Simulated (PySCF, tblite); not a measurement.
**C5H7BCl radical: geometry, infrared bands and EPR parameters**

What infrared bands and EPR parameters should C5H7BCl radical (`B[C]1[C@H](Cl)C12CC2`) show?

Programs: tblite 0.8.0 and PySCF 2.14.0, with density-fitted response routines of our own. Each step states its level of theory. These are calculated values for one molecule in the gas phase, unless marked as measured. Atoms count from 0, in the outputs and in this text.

## (1) Starting geometry

14 atoms, charge 0, multiplicity 2; geometry from: force field or distance geometry start.

Bonds of the start (Å): B0–C1 1.58, C1–C2 1.52, C2–Cl3 1.77, C2–C4 1.49, C4–C5 1.38, C5–C6 1.49, C4–C1 1.37, C6–C4 1.53, B0–H7 1.18, B0–H8 1.19, C2–H9 1.10, C5–H10 1.12, C5–H11 1.12, C6–H12 1.08, C6–H13 1.12.

## (2) Relaxing the molecule with GFN2-xTB

Job settings and geometry (Å):

```
{"job": {"kind": "relax", "xc": "GFN2-xTB", "basis": "xTB"}, "charge": 0, "multiplicity": 2}
B      2.222300    -0.950100    -0.112500
C      0.861300    -0.292600    -0.560500
C      0.595800     1.165700    -0.236700
Cl     1.513000     1.923700     1.075400
C     -0.281100     0.024900     0.132600
C     -1.470500     0.013600     0.830700
C     -1.571600    -0.280300    -0.629700
H      2.876500    -1.438000    -0.970700
H      2.384000    -1.325600     1.000400
H      0.166300     1.830300    -0.999400
H     -1.752200    -0.776200     1.576300
H     -1.966500     0.979800     1.110300
H     -1.810900     0.481100    -1.364000
H     -1.767100    -1.356700    -0.874300
```

Launch:

```sh
$ OMP_NUM_THREADS=1 python probes_run.py task.json out
```

The driver reads the jobs from task.json and runs them one after another.

Standard output:

```text
step      E/eV     max force
  0    -540.53850    5.367
  1    -541.07414    2.385
  2    -541.29850    2.050
  3    -541.49420    0.933
  4    -541.57145    0.729
  5    -541.68068    0.703
  6    -541.74112    0.656
  7    -541.79936    0.639
  8    -541.86707    0.655
  9    -541.95081    0.658
 10    -542.04299    0.799
 11    -542.12032    0.614
 12    -542.16534    0.471
 13    -542.19901    0.445
 14    -542.23440    0.451
 15    -542.26594    0.556
 16    -542.29707    0.403
 17    -542.32331    0.433
 18    -542.34337    0.391
 19    -542.35889    0.332
 20    -542.36850    0.263
 21    -542.37414    0.226
 22    -542.37916    0.208
 23    -542.38519    0.177
 24    -542.39061    0.212
 25    -542.39725    0.199
 26    -542.40297    0.187
 27    -542.40863    0.196
 28    -542.41477    0.230
 29    -542.42198    0.220
 30    -542.42818    0.192
 31    -542.43190    0.175
 32    -542.43399    0.164
 33    -542.43576    0.139
 34    -542.43740    0.086
 35    -542.43822    0.049
 36    -542.43859    0.046
 37    -542.43880    0.046
 38    -542.43910    0.040
 39    -542.43949    0.053
 40    -542.43992    0.070
 41    -542.44034    0.081
 42    -542.44076    0.066
 43    -542.44120    0.058
 44    -542.44162    0.051
 45    -542.44195    0.054
 46    -542.44220    0.055
 47    -542.44240    0.036
 48    -542.44259    0.036
 49    -542.44276    0.038
 50    -542.44291    0.040
 51    -542.44300    0.029
 52    -542.44306    0.022
 53    -542.44309    0.012
 54    -542.44310    0.010
 55    -542.44312    0.010
 56    -542.44314    0.013
 57    -542.44316    0.016
 58    -542.44321    0.022
 59    -542.44326    0.023
 60    -542.44331    0.018
 61    -542.44334    0.013
 62    -542.44337    0.014
 63    -542.44340    0.015
 64    -542.44345    0.020
 65    -542.44349    0.016
 66    -542.44352    0.009
```

Relaxation path: (not every step is listed)

| step | energy from step 0 (eV) | largest force (eV/Å) |
| --- | --- | --- |
| 0 | 0.0000 | 5.3674 |
| 1 | -0.5356 | 2.3846 |
| 2 | -0.7600 | 2.0498 |
| 3 | -0.9557 | 0.9333 |
| 4 | -1.0330 | 0.7290 |
| 5 | -1.1422 | 0.7030 |
| 6 | -1.2026 | 0.6560 |
| 7 | -1.2609 | 0.6388 |
| 8 | -1.3286 | 0.6549 |
| 13 | -1.6605 | 0.4453 |
| 18 | -1.8049 | 0.3906 |
| 23 | -1.8467 | 0.1771 |
| 28 | -1.8763 | 0.2302 |
| 33 | -1.8973 | 0.1391 |
| 38 | -1.9006 | 0.0395 |
| 43 | -1.9027 | 0.0581 |
| 48 | -1.9041 | 0.0361 |
| 53 | -1.9046 | 0.0118 |
| 58 | -1.9047 | 0.0217 |
| 61 | -1.9048 | 0.0128 |
| 62 | -1.9049 | 0.0140 |
| 63 | -1.9049 | 0.0150 |
| 64 | -1.9049 | 0.0198 |
| 65 | -1.9050 | 0.0157 |
| 66 | -1.9050 | 0.0088 |

Close pairs (by a distance rule), those that changed most:

| bond | before (Å) | after (Å) | change (Å) |
| --- | --- | --- | --- |
| C4–C5 | 1.379 | 1.501 | +0.122 |
| B0–C1 | 1.576 | 1.485 | -0.092 |
| C1–C4 | 1.373 | 1.428 | +0.055 |
| C5–H10 | 1.122 | 1.079 | -0.043 |
| C5–H11 | 1.121 | 1.080 | -0.041 |
| C6–H13 | 1.121 | 1.080 | -0.041 |
| C1–C2 | 1.517 | 1.481 | -0.036 |
| C4–C6 | 1.530 | 1.497 | -0.033 |

The next job starts from the end point, and lists it.

## (3) Vibrational analysis with GFN2-xTB

Job settings and geometry (Å):

```
{"job": {"kind": "ir", "xc": "GFN2-xTB", "basis": "xTB"}, "charge": 0, "multiplicity": 2}
B      2.155677    -1.158329    -0.025383
C      1.056285    -0.170637    -0.168621
C      0.651621     1.236343    -0.394831
Cl     1.035662     2.452862     0.845987
C     -0.328361     0.167136    -0.076782
C     -1.462401    -0.027318     0.886948
C     -1.672575    -0.261394    -0.575920
H      3.190719    -0.955208    -0.533517
H      1.974985    -2.145327     0.579771
H      0.691361     1.691919    -1.376722
H     -1.411073    -0.878381     1.549014
H     -1.871127     0.866809     1.334835
H     -2.245736     0.459737    -1.139895
H     -1.765715    -1.278687    -0.927049
```

Standard output:

```text
mode    cm-1     km/mol
  1     110.8      1.37
  2     130.8      0.22
  3     143.0      0.50
  4     181.5      0.41
  5     249.6     28.06
  6     339.3      5.23
  7     387.9      3.45
  8     476.1      0.48
  9     642.3      2.42
 10     684.8      7.64
 11     748.2      0.84
 12     768.5     82.53
 13     797.9      1.02
 14     835.0     29.51
 15     891.8      1.61
 16     903.2      2.63
 17     966.9     23.31
 18     984.2      2.54
 19    1047.1      8.00
 20    1050.7      8.28
 21    1058.1     22.31
 22    1132.1      0.66
 23    1142.3      2.66
 24    1154.8     37.04
 25    1172.3     27.95
 26    1343.9      4.15
 27    1413.5      0.52
 28    1452.4      0.31
 29    1631.7     25.68
 30    2608.3    112.37
 31    2637.5    105.08
 32    3005.9      6.28
 33    3077.1      3.32
 34    3081.1     16.19
 35    3087.9      4.76
 36    3105.0     27.23
```

The strongest bands and the atoms that carry them (share of the mass-weighted mode):

| cm⁻¹ | km/mol | atoms |
| --- | --- | --- |
| 250 | 28.1 | H8 46 %, H7 45 % |
| 768 | 82.5 | H7 32 %, H8 30 %, B0 23 % |
| 835 | 29.5 | H8 27 %, H7 24 %, B0 18 % |
| 1155 | 37.0 | H8 29 %, H7 29 %, H9 23 % |
| 1172 | 27.9 | H9 46 %, C2 19 % |
| 2608 | 112.4 | H8 64 %, H7 32 % |
| 2638 | 105.1 | H7 61 %, H8 28 %, B0 11 % |
| 3105 | 27.2 | H10 44 %, H11 16 %, H12 16 %, H13 14 % |

## (4) EPR parameters: B3LYP/pcH-1

The job, as its differences from that of step 3:

```diff
@@ -1,2 +1,2 @@
-{"job": {"kind": "ir", "xc": "GFN2-xTB", "basis": "xTB"}, "charge": 0, "multiplicity": 2}
+{"job": {"kind": "epr", "basis": "pcH-1"}, "charge": 0, "multiplicity": 2}
 B      2.155677    -1.158329    -0.025383
```

Level: UKS B3LYP, pcH-1 on B C Cl H, non-relativistic, mean-field spin-orbit, GIAO.

Standard output:

```text
UKS, coarse grid
  cycle   1  E = -679.63805975  |g| = 2.53e-01
  cycle   2  E = -679.64331840  |g| = 2.37e-01
  cycle   3  E = -679.66961907  |g| = 7.25e-02
  cycle   4  E = -679.67177285  |g| = 2.63e-02
  cycle   5  E = -679.67214853  |g| = 7.02e-03
  cycle   6  E = -679.67217560  |g| = 3.84e-03
  cycle   7  E = -679.67218520  |g| = 9.63e-04
UKS, final grid
  cycle   1  E = -679.67216996  |g| = 1.03e-03
  cycle   2  E = -679.67216941  |g| = 1.54e-03
  cycle   3  E = -679.67217060  |g| = 1.42e-04
  cycle   4  E = -679.67217061  |g| = 9.76e-05
  cycle   5  E = -679.67217062  |g| = 4.10e-05
  cycle   6  E = -679.67217062  |g| = 8.17e-06
E = -679.67217062 Eh   <S^2> = 0.7536 (exact 0.7500)
g shifts (ppm)      1          2          3
  rmc          -132       -132       -132
  gc             13          7         37
  oz_so       -1094        378       1208
  total       -1212        253       1113
hyperfine (MHz)  atom isotope    a_iso     a_fc   dipolar eigenvalues
    0   11B      -8.51      -8.47    -14.83     -8.46     23.29
    1   13C      41.78      41.77    -55.87    -53.27    109.14
    2   13C     -19.28     -19.25     -3.60     -1.48      5.08
    3  35Cl       4.31       4.12     -4.51     -3.60      8.11
    4   13C     -24.45     -24.44     -6.97      0.31      6.66
    5   13C      31.60      31.60     -9.61     -9.30     18.92
    6   13C      23.15      23.15     -6.46     -6.39     12.85
    7    1H       7.54       7.55     -8.49     -2.92     11.40
    8    1H       5.76       5.77     -8.19     -3.06     11.24
    9    1H      42.20      42.21     -3.71     -2.17      5.88
   10    1H      -6.58      -6.58     -5.24     -0.63      5.87
   11    1H      10.07      10.07     -5.08     -0.66      5.74
   12    1H       2.26       2.26     -3.49     -1.14      4.63
   13    1H       3.10       3.10     -4.21     -0.04      4.26
```

Wall time 53 s (1 thread of Arm Neoverse V2, shared host); peak memory 1.1 GiB.

Principal g values 2.00111, 2.00257, 2.00343; g(iso) = 2.00237, against 2.00232 for a free electron.

Hyperfine couplings; where a row names several nuclei, a(iso) is their mean (it holds for fast rotation or exchange) and the dipolar term the largest among them:

| nuclei | isotope | a(iso) (MHz) | a(iso) (G, at g = 2.0023) | largest dipolar term (MHz) |
| --- | --- | --- | --- | --- |
| H9 | 1H | 42.2 | 15.1 | 5.9 |
| C1 | 13C | 41.8 | 14.9 | 109.1 |
| C5 | 13C | 31.6 | 11.3 | 18.9 |
| C4 | 13C | -24.5 | -8.7 | -7.0 |
| C6 | 13C | 23.2 | 8.3 | 12.9 |
| C2 | 13C | -19.3 | -6.9 | 5.1 |
| H11 | 1H | 10.1 | 3.6 | 5.7 |
| B0 | 11B | -8.5 | -3.0 | 23.3 |
| H7, H8 | 1H | 6.7 | 2.4 | 11.4 |
| H10 | 1H | -6.6 | -2.3 | 5.9 |
| Cl3 | 35Cl | 4.3 | 1.5 | 8.1 |
| H13 | 1H | 3.1 | 1.1 | 4.3 |
| H12 | 1H | 2.3 | 0.8 | 4.6 |

Mulliken spin populations:

B0 0.21; C1 0.70; C2 -0.04; Cl3 0.02; C4 -0.04; C5 0.09; C6 0.06; H7 0.00; H8 0.00; H9 0.02; H10 0.00; H11 0.00; H12 0.00; H13 0.00

In first order the couplings over 0.8 MHz of 1H, 11B, 35Cl give 1520 distinct lines over 41.4 G, if the averaged nuclei exchange fast; the same motion can average rows kept apart here too.

Orbitals, density, ELF and potential are computed afterwards from the orbital file.

ELF in a plane through or near 5 of the atoms.

Ten even steps from '0' (0.00) to '9' (1.00):
```
0000000000000000000000000000
0000000000000000000000000000
0000000000011110000000000000
0000000000133321000000000000
0000000000122210000000000000
0000000000012210000000000000
0000000000144442000000000000
0000021001571486100000000000
0001787202697597200000000000
0007999836623662422100000000
0018999914925925687410000000
0005999551665632488520000000
0001344666421100244310000000
0000004999810000000000000000
0000005999820000000000000000
0000002798610000000000000000
0000000011000000000000000000
0000000000000000000000000000
0000000000000000000000000000
0000000000000000000000000000
```
The map spans 11.9 Å across and 10.1 Å up, centred on the molecule. Atoms in the plane (x, y in Å): B0 (-2.3, -0.7), C1 (-1.1, 0.1), C2 (-0.4, 1.4), C4 (0.3, 0.1), H7 (-3.3, -0.3).

On the surface of density 0.002 e/bohr³ the electrostatic potential runs from -0.74 V near Cl3 to 1.12 V near H9.

The spin density lies nearest to C1 53 %; B0 17 %; C5 6 %.

## (5) Results

| quantity | value |
| --- | --- |
| strongest single infrared mode (GFN2-xTB) | 2608 cm⁻¹, 112 km/mol |
| zero-point energy (GFN2-xTB) | 63.5 kcal/mol |
| g(iso) (B3LYP) | 2.00237 |
| ⟨S²⟩ | 0.754 (exact 0.75) |
| largest a(iso) (averaged by class) | 1H on H9, 42.2 MHz |
| potential on the surface of density 0.002 e/bohr³, 1st and 99th percentile | -0.74 V and 1.12 V |

In words: Relaxing lowered the energy by 1.905 eV in 66 steps; the close pair that moved most is C4–C5, from 1.379 to 1.501 Å. No mode is imaginary among the 36: a minimum at this level. The strongest single mode, at 2608 cm⁻¹, moves mainly H8 and H7. Unscaled tight-binding wavenumbers are off by several per cent, some by more. Its intensities can rank the bands wrongly. C1 carries the largest spin population, 0.70 e. The isotropic g lies 0.1 ppt above the free-electron value. The conformer search found further structures of the same energy, which may be mirror or relabelled copies of this one.
